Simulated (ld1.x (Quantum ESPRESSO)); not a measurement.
# Pseudopotential generation for Ho: TM, PBEsol

Task: generate the file, and judge it by its errors in other configurations, its logarithmic derivatives, its ghosts and its cutoff.

The numbers are computed with ld1.x (Quantum ESPRESSO) 7.5 (PBEsol, scalar-relativistic, spin-unpolarised reference atom).

## (1) The atom and the settings

The settings as typed:

```
element                        : holmium (Ho, Z = 67)
type                           : norm-conserving Troullier–Martins (Kleinman–Bylander form)
frozen core                    : [Kr] 4d10
valence charge                 : 21
reference configuration        : 4f11 5s2 5p6 5d0 6s1.5 6p0.5
partial waves                  : 5s (bound): rc 2.20 bohr; 5p (bound): rc 2.50 bohr; 5d (bound, empty): rc 2.70 bohr; 4f (bound): rc 0.65 bohr
occupied shells without a wave : 6p, 6s
local potential                : all-electron potential smoothed inside 2.60 bohr (lloc = -2)
core correction                : a·sin(br)/r model core, default radius (core density twice the valence density)
```

An earlier all-electron run gives the scale for the radii.

All-electron outer shells of the reference configuration (PBEsol, scalar-relativistic, ld1.x):

| shell | level (eV) | outermost node (bohr) | outermost maximum (bohr) |
| --- | --- | --- | --- |
| 4p | -303.42 | 0.27 | 0.51 |
| 4d | -159.78 | 0.25 | 0.53 |
| 5s | -51.20 | 0.61 | 1.13 |
| 5p | -26.67 | 0.66 | 1.29 |
| 6s | -4.24 | 1.54 | 3.39 |
| 4f | -3.94 | – | 0.53 |
| 5d | -1.60 | 0.75 | 2.06 |
| 6p | -1.48 | 1.89 | 4.69 |

## (2) Generating the potential

File Ho.in:

```
 &input
   title='Ho', zed=67., rel=1, dft='PBESOL', iswitch=3,
   config='[Xe] 4f11 5d0 6s1.5 6p0.5',
   nld=4, rlderiv=2.95, eminld=-6.0, emaxld=5.0, deld=0.02
 /
 &inputp
   pseudotype=2, tm=.true., lloc=-2, rcloc=2.60,
   nlcc=.true.,
   file_pseudopw='Ho.UPF', file_wfcaegen='ae.wfc', file_wfcncgen='nc.wfc', file_beta='beta', file_chi='chi'
 /
4
5S  1  0   2.00   0.00  2.20  2.20  0.0
5P  2  1   6.00   0.00  2.50  2.50  0.0
5D  3  2   0.00   0.00  2.70  2.70  0.0
4F  4  3  11.00   0.00  0.65  0.65  0.0
 &test
   configts(1)='4f11 5s2 5p6 5d0 6s1.5 6p0.5'
 /
```

Launch:

```sh
$ ld1.x < Ho.in > Ho.out
```

What the program wrote to Ho.out (without the banner and most projector matrices):

```text
     Program LD1 v.7.5
     --------------------------- All-electron run ----------------------------

     Ho
     scalar relativistic calculation

     atomic number is 67.00
     dft =PBESOL   lsd =0 sic =0 latt =0  beta=0.20 tr2=1.0E-14
     Exchange-correlation= PBESOL
                           (   1   4  10   8   0   0   0)
     mesh =1265 r(mesh) =  99.01857 a.u. xmin = -7.00 dx = 0.01250
     1 Ry =  13.60569312 eV, c = 137.03599908

     n l     nl                  e(Ry)          e(Ha)          e(eV)
     1 0     1S 1( 2.00)     -4077.6630     -2038.8315    -55479.4312
     2 0     2S 1( 2.00)      -682.1193      -341.0597     -9280.7064
     2 1     2P 1( 6.00)      -604.3422      -302.1711     -8222.4943
     3 0     3S 1( 2.00)      -152.3726       -76.1863     -2073.1349
     3 1     3P 1( 6.00)      -128.6101       -64.3051     -1749.8300
     4 0     4S 1( 2.00)       -30.1205       -15.0603      -409.8107
     4 1     4P 1( 6.00)       -22.3009       -11.1504      -303.4186
     3 2     3D 1(10.00)       -98.4590       -49.2295     -1339.6034
     5 0     5S 1( 2.00)        -3.7634        -1.8817       -51.2030
     5 1     5P 1( 6.00)        -1.9605        -0.9803       -26.6745
     4 2     4D 1(10.00)       -11.7437        -5.8719      -159.7818
     4 3     4F 1(11.00)        -0.2899        -0.1449        -3.9438
     5 2     5D 1( 0.00)        -0.1175        -0.0588        -1.5988
     6 0     6S 1( 1.50)        -0.3114        -0.1557        -4.2369
     6 1     6P 1( 0.50)        -0.1089        -0.0544        -1.4812

     final scf error:  2.5E-15 reached in  27 iterations

     Etot =  -25224.398847 Ry,  -12612.199423 Ha, -343195.429920 eV

     Ekin =   27280.932951 Ry,   13640.466475 Ha,  371176.001837 eV
     Encl =  -61824.847781 Ry,  -30912.423890 Ha, -841169.906279 eV
     Eh   =    9851.744152 Ry,    4925.872076 Ha,  134039.807664 eV
     Exc  =    -532.228169 Ry,    -266.114085 Ha,   -7241.333142 eV

     normalization and overlap integrals

     s(1S/1S) =  1.000000  <r> =   0.0207  <r2> =    0.0006  r(max) =   0.0132
     s(2S/2S) =  1.000000  <r> =   0.0881  <r2> =    0.0092  r(max) =   0.0749
     s(2P/2P) =  1.000000  <r> =   0.0781  <r2> =    0.0074  r(max) =   0.0605
     s(3S/3S) =  1.000000  <r> =   0.2299  <r2> =    0.0604  r(max) =   0.2113
     s(3P/3P) =  1.000000  <r> =   0.2289  <r2> =    0.0607  r(max) =   0.2086
     s(4S/4S) =  1.000000  <r> =   0.5189  <r2> =    0.3040  r(max) =   0.4821
     s(4P/4P) =  1.000000  <r> =   0.5503  <r2> =    0.3446  r(max) =   0.5068
     s(3D/3D) =  1.000000  <r> =   0.2079  <r2> =    0.0507  r(max) =   0.1687
     s(5S/5S) =  1.000000  <r> =   1.2764  <r2> =    1.8364  r(max) =   1.1278
     s(5P/5P) =  1.000000  <r> =   1.5197  <r2> =    2.6357  r(max) =   1.2941
     s(4D/4D) =  1.000000  <r> =   0.5966  <r2> =    0.4134  r(max) =   0.5261
     s(4F/4F) =  1.000001  <r> =   0.8540  <r2> =    1.0209  r(max) =   0.5261
     s(5D/5D) =  1.000000  <r> =   3.3563  <r2> =   14.5014  r(max) =   2.0551
     s(6S/6S) =  1.000000  <r> =   4.0050  <r2> =   18.2765  r(max) =   3.3882
     s(6P/6P) =  1.000000  <r> =   5.7128  <r2> =   37.6601  r(max) =   4.6894

     ------------------------ End of All-electron run ------------------------

     --------------------- Generating NC pseudopotential ---------------------

      Generating local potential from pseudized AE potential:
      Matching radius rcloc =   2.6000
      Enforcing V''(0)=0 (lloc=-2)

      Local pseudo, rcloc= 2.574 Estimated cut-off energy=     4.92 Ry

      Computing core charge for nlcc:

       r > 0.72 : true rho core
       r < 0.72 : rho core = a sin(br)/r    a=  59.74  b=   3.61

      Integrated core pseudo-charge :  18.48

      Wfc   5S  rcut= 2.215  Using Troullier-Martins method

      Wfc   5P  rcut= 2.510  Using Troullier-Martins method

      Wfc   5D  rcut= 2.706  Using Troullier-Martins method

      Wfc   4F  rcut= 0.651  Using Troullier-Martins method

     ------------------- End of pseudopotential generation -------------------

     [... the all-electron block is printed once more ...]


     Computing logarithmic derivative in   2.93462

       Warning: n=4, l=3 expected 0 nodes, found 1
       Setting wfc to zero for this iteration
       (This warning will only be printed once per wavefunction)

     Computing logarithmic derivative in   2.93462
     Computing the partial wave expansion
     R is outside the sphere for l=    0 j= 0.00
     R is outside the sphere for l=    1 j= 0.00
     R is outside the sphere for l=    2 j= 0.00
     R is outside the sphere for l=    3 j= 0.00

     ---------------------- Testing the pseudopotential ----------------------

     Ho
     scalar relativistic calculation

     atomic number is 67.00   valence charge is 21.00
     dft =PBESOL   lsd =0 sic =0 latt =0  beta=0.20 tr2=1.0E-14
     mesh =1265 r(mesh) =  99.01857 xmin = -7.00 dx = 0.01250

     n l     nl             e AE (Ry)        e PS (Ry)    De AE-PS (Ry)
     4 3     4F   1(11.00)       -0.28986       -0.28865       -0.00121
     1 0     5S   1( 2.00)       -3.76335       -3.76335        0.00000
     2 1     5P   1( 6.00)       -1.96054       -1.96054        0.00000
     3 2     5D   1( 0.00)       -0.11751       -0.11751       -0.00000
     2 0     6S   1( 1.50)       -0.31141       -0.30870       -0.00271
     3 1     6P   1( 0.50)       -0.10887       -0.10644       -0.00242

     eps = 1.6E-15  iter = 16

     Etot =  -25224.398847 Ry,  -12612.199423 Ha, -343195.429920 eV
     Etotps =  -393.983349 Ry,    -196.991675 Ha,   -5360.416547 eV

     Ekin =     484.927841 Ry,     242.463920 Ha,    6597.779390 eV
     Encl =    -655.770411 Ry,    -327.885206 Ha,   -8922.210976 eV
     Ehrt =     328.043215 Ry,     164.021608 Ha,    4463.255315 eV
     Ecxc =     -97.426114 Ry,     -48.713057 Ha,   -1325.549816 eV
     (Ecc =     -48.675884 Ry,     -24.337942 Ha,    -662.269138 eV)
     Epseu=    -453.757879 Ry,    -226.878940 Ha,   -6173.690461 eV

     ---------------------- End of pseudopotential test ----------------------
```

Run time: 2.3 s. Hardware: 1 thread of Neoverse-V1, shared host. This counts the later configuration tests of the new file too.

Partial waves on a coarse radial grid (AE all-electron, PS pseudo):

```tsv
r (bohr)	4f AE	4f PS
0.135	0.2013	0.0910
0.270	0.7168	0.6671
0.405	1.0320	1.0765
0.540	1.0999	1.1038
0.675	1.0365	1.0365
0.810	0.9261	0.9261
0.945	0.8084	0.8084
1.080	0.6991	0.6991
1.215	0.6028	0.6028
1.350	0.5198	0.5198
1.485	0.4490	0.4490
1.620	0.3890	0.3890
1.755	0.3380	0.3380
1.890	0.2947	0.2947
2.025	0.2578	0.2578
2.160	0.2262	0.2262
2.295	0.1992	0.1992
2.430	0.1760	0.1760
2.565	0.1560	0.1560
2.700	0.1388	0.1388
2.835	0.1238	0.1238
2.970	0.1108	0.1108
3.105	0.0994	0.0994
3.240	0.0895	0.0895
3.375	0.0808	0.0808
3.510	0.0730	0.0730
```

## (3) Transferability test

File Ho.test.in:

```
 &input
   title='Ho', zed=67., rel=1, dft='PBESOL', iswitch=2,
   config='[Xe] 4f11 5d0 6s1.5 6p0.5'
 /
 &test
   file_pseudo='Ho.UPF', nconf=8,
   configts(1)='4f11 5s2 5p6 5d0 6s1.5 6p0.5',
   configts(2)='4f11 5s2 5p6 5d0 6s2 6p0',
   configts(3)='4f11 5s2 5p6 5d0 6s1 6p0',
   configts(4)='4f11 5s2 5p6 5d0 6s0 6p0',
   configts(5)='4f11 5s2 5p6 5d0 6s0 6p2',
   configts(6)='4f11 5s2 5p6 5d0 6s1 6p1',
   configts(7)='4f11 5s2 5p5 5d0 6s2 6p0',
   configts(8)='4f11 5s2 5p6 5d1 6s1 6p0'
 /
```

Launch:

```sh
$ ld1.x < Ho.test.in > Ho.test.out
```

Ho.test.out, the pseudopotential blocks, each with the warnings that came before it:

```text
     Warning: n=4, l=3 expected 0 nodes, found 1
     ---------------------- Testing the pseudopotential ----------------------

     Ho
     scalar relativistic calculation

     atomic number is 67.00   valence charge is 21.00
     dft =PBESOL   lsd =0 sic =0 latt =0  beta=0.20 tr2=1.0E-14
     mesh =1265 r(mesh) =  99.01857 xmin = -7.00 dx = 0.01250

     n l     nl             e AE (Ry)        e PS (Ry)    De AE-PS (Ry)
     4 3     4F   1(11.00)       -0.28986       -0.28865       -0.00121
     1 0     5S   1( 2.00)       -3.76335       -3.76335        0.00000
     2 1     5P   1( 6.00)       -1.96054       -1.96054        0.00000
     3 2     5D   1( 0.00)       -0.11751       -0.11751       -0.00000
     2 0     6S   1( 1.50)       -0.31141       -0.30870       -0.00271
     3 1     6P   1( 0.50)       -0.10887       -0.10644       -0.00242

     eps = 4.6E-15  iter = 16

     Etot =  -25224.398847 Ry,  -12612.199423 Ha, -343195.429919 eV
     Etotps =  -393.983350 Ry,    -196.991675 Ha,   -5360.416549 eV

     Ekin =     484.927841 Ry,     242.463920 Ha,    6597.779388 eV
     Encl =    -655.770411 Ry,    -327.885206 Ha,   -8922.210976 eV
     Ehrt =     328.043215 Ry,     164.021608 Ha,    4463.255315 eV
     Ecxc =     -97.426114 Ry,     -48.713057 Ha,   -1325.549816 eV
     (Ecc =     -48.675884 Ry,     -24.337942 Ha,    -662.269138 eV)
     Epseu=    -453.757879 Ry,    -226.878940 Ha,   -6173.690460 eV

     ---------------------- End of pseudopotential test ----------------------

     ---------------------- Testing the pseudopotential ----------------------

     Ho
     [...]
     n l     nl             e AE (Ry)        e PS (Ry)    De AE-PS (Ry)
     4 3     4F   1(11.00)       -0.23422       -0.23399       -0.00024
     1 0     5S   1( 2.00)       -3.70564       -3.70798        0.00233
     2 1     5P   1( 6.00)       -1.90334       -1.90569        0.00235
     3 2     5D   1( 0.00)       -0.07781       -0.07902        0.00121
     2 0     6S   1( 2.00)       -0.27972       -0.27733       -0.00239
     3 1     6P   1( 0.00)       -0.08283       -0.08443        0.00160

     eps = 3.7E-15  iter = 16

     Etot =  -25224.498643 Ry,  -12612.249321 Ha, -343196.787714 eV
     Etotps =  -394.082163 Ry,    -197.041081 Ha,   -5361.760973 eV
     dEtot_ae =      -0.099796 Ry
     dEtot_ps =      -0.098813 Ry,   Delta E=      -0.000983 Ry

     [...]
     ---------------------- End of pseudopotential test ----------------------

     ---------------------- Testing the pseudopotential ----------------------

     Ho
     [...]
     n l     nl             e AE (Ry)        e PS (Ry)    De AE-PS (Ry)
     4 3     4F   1(11.00)       -0.71335       -0.71847        0.00512  !
     1 0     5S   1( 2.00)       -4.19017       -4.19540        0.00523  !
     2 1     5P   1( 6.00)       -2.38671       -2.39184        0.00513  !
     3 2     5D   1( 0.00)       -0.49837       -0.51065        0.01228  !
     2 0     6S   1( 1.00)       -0.65706       -0.67540        0.01834  !
     3 1     6P   1( 0.00)       -0.39781       -0.42342        0.02560  !

     eps = 3.7E-16  iter = 16

     Etot =  -25224.033918 Ry,  -12612.016959 Ha, -343190.464806 eV
     Etotps =  -393.610580 Ry,    -196.805290 Ha,   -5355.344757 eV
     dEtot_ae =       0.364929 Ry
     dEtot_ps =       0.372770 Ry,   Delta E=      -0.007841 Ry

     [...]
     ---------------------- End of pseudopotential test ----------------------

     ---------------------- Testing the pseudopotential ----------------------

     Ho
     [...]
     n l     nl             e AE (Ry)        e PS (Ry)    De AE-PS (Ry)
     4 3     4F   1(11.00)       -1.27202       -1.28209        0.01008  !
     1 0     5S   1( 2.00)       -4.75600       -4.76113        0.00512  !
     2 1     5P   1( 6.00)       -2.94826       -2.95368        0.00542  !
     3 2     5D   1( 0.00)       -0.98869       -1.01251        0.02382  !
     2 0     6S   1( 0.00)       -1.06666       -1.11797        0.05132  !
     3 1     6P   1( 0.00)       -0.73905       -0.81388        0.07483  !

     eps = 6.6E-15  iter = 12

     Etot =  -25223.174249 Ry,  -12611.587125 Ha, -343178.768425 eV
     Etotps =  -392.716589 Ry,    -196.358294 Ha,   -5343.181388 eV
     dEtot_ae =       1.224597 Ry
     dEtot_ps =       1.266761 Ry,   Delta E=      -0.042164 Ry

     [...]
     ---------------------- End of pseudopotential test ----------------------

     ---------------------- Testing the pseudopotential ----------------------

     Ho
     [...]
     n l     nl             e AE (Ry)        e PS (Ry)    De AE-PS (Ry)
     4 3     4F   1(11.00)       -0.44190       -0.44129       -0.00061
     1 0     5S   1( 2.00)       -3.92152       -3.91710       -0.00442
     2 1     5P   1( 6.00)       -2.11642       -2.11167       -0.00475
     3 2     5D   1( 0.00)       -0.22350       -0.22336       -0.00013
     2 0     6S   1( 0.00)       -0.38829       -0.38784       -0.00045
     3 1     6P   1( 2.00)       -0.16917       -0.16032       -0.00884  !

     eps = 7.7E-15  iter = 17

     Etot =  -25224.082857 Ry,  -12612.041429 Ha, -343191.130664 eV
     Etotps =  -393.660588 Ry,    -196.830294 Ha,   -5356.025151 eV
     dEtot_ae =       0.315989 Ry
     dEtot_ps =       0.322762 Ry,   Delta E=      -0.006772 Ry

     [...]
     ---------------------- End of pseudopotential test ----------------------

     ---------------------- Testing the pseudopotential ----------------------

     Ho
     [...]
     n l     nl             e AE (Ry)        e PS (Ry)    De AE-PS (Ry)
     4 3     4F   1(11.00)       -0.34271       -0.34104       -0.00167
     1 0     5S   1( 2.00)       -3.81828       -3.81629       -0.00199
     2 1     5P   1( 6.00)       -2.01483       -2.01277       -0.00206
     3 2     5D   1( 0.00)       -0.15467       -0.15415       -0.00052
     2 0     6S   1( 1.00)       -0.33956       -0.33716       -0.00240
     3 1     6P   1( 1.00)       -0.13158       -0.12609       -0.00549  !

     eps = 9.2E-15  iter = 17

     Etot =  -25224.296249 Ry,  -12612.148124 Ha, -343194.034007 eV
     Etotps =  -393.880000 Ry,    -196.940000 Ha,   -5359.010410 eV
     dEtot_ae =       0.102598 Ry
     dEtot_ps =       0.103349 Ry,   Delta E=      -0.000752 Ry

     [...]
     ---------------------- End of pseudopotential test ----------------------

     Warning: n=1, l=0 expected 0 nodes, found 1
     ---------------------- Testing the pseudopotential ----------------------

     Ho
     [...]
     n l     nl             e AE (Ry)        e PS (Ry)    De AE-PS (Ry)
     4 3     4F   1(11.00)       -1.08822       -1.08723       -0.00099
     1 0     5S   1( 2.00)       -4.55794       -4.56426        0.00632  !
     2 1     5P   1( 5.00)       -2.71805       -2.72855        0.01051  !
     3 2     5D   1( 0.00)       -0.69819       -0.70130        0.00311
     2 0     6S   1( 2.00)       -0.77663       -0.77551       -0.00112
     3 1     6P   1( 0.00)       -0.47314       -0.47695        0.00381

     eps = 4.4E-15  iter = 16

     Etot =  -25222.201242 Ry,  -12611.100621 Ha, -343165.529990 eV
     Etotps =  -391.775276 Ry,    -195.887638 Ha,   -5330.374179 eV
     dEtot_ae =       2.197604 Ry
     dEtot_ps =       2.208074 Ry,   Delta E=      -0.010469 Ry

     [...]
     ---------------------- End of pseudopotential test ----------------------

     ---------------------- Testing the pseudopotential ----------------------

     Ho
     [...]
     n l     nl             e AE (Ry)        e PS (Ry)    De AE-PS (Ry)
     4 3     4F   1(11.00)       -0.18936       -0.19492        0.00557  !
     1 0     5S   1( 2.00)       -3.65502       -3.65860        0.00358
     2 1     5P   1( 6.00)       -1.85719       -1.85777        0.00058
     3 2     5D   1( 1.00)       -0.06125       -0.06364        0.00239
     2 0     6S   1( 1.00)       -0.26897       -0.27091        0.00193
     3 1     6P   1( 0.00)       -0.08431       -0.08710        0.00279

     eps = 3.6E-15  iter = 15

     Etot =  -25224.293331 Ry,  -12612.146665 Ha, -343193.994301 eV
     Etotps =  -393.878736 Ry,    -196.939368 Ha,   -5358.993212 eV
     dEtot_ae =       0.105516 Ry
     dEtot_ps =       0.104613 Ry,   Delta E=       0.000903 Ry

     [...]
     ---------------------- End of pseudopotential test ----------------------
```

Excitation and ionisation energies from 4f11 5s2 5p6 5d0 6s1.5 6p0.5, with the error of the potential. A star marks tests that logged a warning.

| valence configuration | charge | ΔE all-electron (eV) | error AE − PS (meV) |
| --- | --- | --- | --- |
| 4f11 5s2 5p6 5d0 6s2 6p0 | 0 | -1.358 | -13 |
| 4f11 5s2 5p6 5d0 6s1 6p0 | +1 | 4.965 | -107 |
| 4f11 5s2 5p6 5d0 6s0 6p0 | +2 | 16.661 | -574 |
| 4f11 5s2 5p6 5d0 6s0 6p2 | 0 | 4.299 | -92 |
| 4f11 5s2 5p6 5d0 6s1 6p1 | 0 | 1.396 | -10 |
| 4f11 5s2 5p5 5d0 6s2 6p0 * | +1 | 29.900 | -142 |
| 4f11 5s2 5p6 5d1 6s1 6p0 | 0 | 1.436 | +12 |

## (4) Logarithmic derivatives

Taken from the files of the generation run. The phase is arctan(r·u′/u) with u = r·R, unwrapped, with energies in Ry. A pole is an energy at which the radial function vanishes at the test radius. The pseudo phase is shifted by a multiple of π to meet the all-electron one at the reference energy. Levels narrower than the energy grid can be missing from the poles. 

```tsv
channel	radius (bohr)	reference (Ry)	poles AE	poles PS	window around the reference with phases within 0.05 rad (Ry)	largest difference near zero (rad)
s	2.94	-3.76	-3.73, 2.26	-3.73, 2.09	below 3.4	0.021
p	2.94	-1.96	-1.83, 3.63	-1.83, 3.83	below 0.4	0.142
d	2.94	-0.12	0.67	0.68	below 2.2	0.004
f	2.94	-0.29	-0.26, 3.50	-0.26, 4.42	-0.3 to 0.8	0.050
```

Phases (rad) along the scan:

```tsv
E (Ry)	p AE	p PS	f AE	f PS
-6.00	1.422	1.423	1.439	1.439
-5.48	1.414	1.414	1.434	1.434
-4.96	1.404	1.405	1.427	1.428
-4.44	1.392	1.392	1.421	1.421
-3.92	1.376	1.376	1.412	1.413
-3.40	1.353	1.353	1.403	1.403
-2.88	1.312	1.313	1.391	1.391
-2.36	1.180	1.181	1.376	1.377
-1.84	-1.562	-1.561	1.358	1.359
-1.32	-1.767	-1.765	1.331	1.334
-0.80	-1.852	-1.848	1.288	1.292
-0.28	-1.961	-1.950	-1.402	-1.381
0.24	-2.183	-2.149	-1.924	-1.908
0.76	-2.866	-2.724	-2.091	-2.041
1.28	-3.996	-3.867	-2.558	-2.338
1.80	-4.404	-4.354	-3.821	-3.239
2.32	-4.557	-4.529	-4.407	-4.155
2.84	-4.637	-4.617	-4.595	-4.458
3.36	-4.690	-4.674	-4.692	-4.587
3.88	-4.732	-4.716	-4.761	-4.660
4.40	-4.769	-4.752	-4.829	-4.711
4.92	-4.807	-4.789	-4.920	-4.753
```

## (5) Plane-wave convergence, by spherical Bessel functions

A separate test, outside the generator: the pseudo-atom's Hamiltonian at the reference potential is diagonalised in spherical Bessel functions j_l(qr) that vanish at 20 bohr, with q² up to the cutoff.

Even at 400 Ry an occupied level stays 198 mRy from its reference, so no cutoffs are read. The ghost test is not conclusive.

## (6) Summary of results

```
                                                quantity                                   value
                                                 cutoffs                          not determined
                                            bound ghosts                          not determined
                       largest miss of a reference level                             37 meV (6s)
                            largest test error (AE − PS)  -574 meV, for 4f11 5s2 5p6 5d0 6s0 6p0
largest phase difference near zero energy, channels read                               0.142 rad
```

**Reading.** Already in the reference configuration the 6s level is off by 37 meV; it has no partial wave or projector of its own. The worst unpolarised test, 4f11 5s2 5p6 5d0 6s0 6p0, is off by 574 meV on 16.7 eV; by total energies transferability rates as poor. Even at 400 Ry an occupied level stays 198 mRy from its reference, so no cutoffs are read. Ghosts could not be judged. Near zero energy the largest phase difference among the channels read is 0.14 rad, in the p channel. All of this concerns the isolated atom, not yet a solid.
